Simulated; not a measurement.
CHFOSe, SMILES OC(F)=[Se], a single point in a Gaussian basis

Run with the program's Python interface.

`energy.py`
```python
"""Single point of CHFOSe in a Gaussian basis."""

from pathlib import Path

import dft as az
import numpy as np

GEOMETRY = """
O     0.26420    0.98540    0.11490
C     0.21970   -0.36050    0.11840
F     1.23600   -1.02110    0.65280
Se   -1.10660   -1.19750   -0.60410
H    -0.56340    1.52000   -0.32350
"""

chfose = az.Crystal.molecule()
for line in GEOMETRY.strip().splitlines():
    symbol, *xyz = line.split()
    chfose = chfose.atom(symbol, [float(v) for v in xyz])

calc = (
    chfose.calculation()
    .basis(gaussian="def2-SVP")
    .correlation("ccsd_t", electrons="valence")
    .accuracy("medium")
    .forces()
    .orbitals()
)
res = calc.run(runs_dir="out")
report = res.report

print(f"E = {report['free_energy_ev']:.6f} eV = {report['free_energy_ev'] / 27.211386246:.7f} Ha")
print("converged:", report["converged"], " doubts:", report["published_state_doubts"] or "none")

parts = report["correlation"]
for name in ("random_phase", "coupled_cluster", "perturbative"):
    if name in parts:
        print(f"{name:16s} {parts[name]['energy']['hartree']:12.7f} Ha")
if "second_order" in parts:
    pair = parts["second_order"]
    print(f"MP2 same spin {pair['same_spin']['hartree']:.7f} Ha, opposite spin {pair['opposite_spin']['hartree']:.7f} Ha")

field = report["mean_field"]
print("<S^2> =", round(abs(field["state"]["spin_squared"]), 4), " all-electron relativity setting:", field["relativity"])
print("passes:", field["passes"])
if "symmetry" in field:
    print("occupied orbitals by irrep:", field["symmetry"]["occupied"])

symbols = [site.symbol for site in chfose.cartesian_sites]
print("forces (eV/A)")
for symbol, f in zip(symbols, report["forces_ev_ang"]):
    print(f"  {symbol:2s} {f[0]:9.4f} {f[1]:9.4f} {f[2]:9.4f}")

charges = report["charge_distribution"]
print("dipole moment", round(4.803205 * float(np.linalg.norm(charges["dipole_moment_e_ang"])), 3), "D")
print("Mulliken:", [(s, round(q, 3)) for s, q in zip(symbols, charges["mulliken_charges_e"])])

lines = Path(report["orbitals_path"]).read_text().splitlines()
field_of = lambda key: [line.split("=")[1].strip() for line in lines if line.startswith(key)]
orbitals = [(27.211386 * float(e), s, float(n)) for e, s, n in zip(field_of("Ene="), field_of("Spin="), field_of("Occup="))]
homo = max(e for e, _, n in orbitals if n > 0.5)
lumo = min(e for e, _, n in orbitals if n < 0.5)
print(f"HOMO {homo:.3f} eV, LUMO {lumo:.3f} eV, gap {lumo - homo:.3f} eV")
```

`python energy.py` gives:
```text
E = -71098.919914 eV = -2612.8371143 Ha
converged: True  doubts: none
coupled_cluster    -0.7410247 Ha
perturbative       -0.0226770 Ha
MP2 same spin -0.2137661 Ha, opposite spin -0.5216224 Ha
<S^2> = 0.0  all-electron relativity setting: none
passes: {'evaluations': 22, 'products': 46}
occupied orbitals by irrep: [{'A': 29}, {'A': 29}]
forces (eV/A)
  O    -0.3190    1.3742   -0.0865
  C    -0.8342    1.2867   -0.6547
  F     0.0773    1.7469    0.0947
  Se   -1.6616   -1.4177   -0.8233
  H     2.7375   -2.9900    1.4699
dipole moment 2.325 D
Mulliken: [('O', -0.292), ('C', 0.351), ('F', -0.168), ('Se', -0.183), ('H', 0.291)]
HOMO -9.362 eV, LUMO 2.097 eV, gap 11.459 eV
```

The settings weren't tested for convergence. The geometry is a force-field or estimated start, not a minimum of this method, and the basis set is short of its limit. Levels such as HOMO and LUMO are orbital energies: in Hartree-Fock the gap is too wide and the LUMO hangs on the basis. S² is that of the Hartree-Fock reference. Run time: 31 s on 1 thread of Arm Neoverse V1 (shared host), peak memory 0.37 GiB.
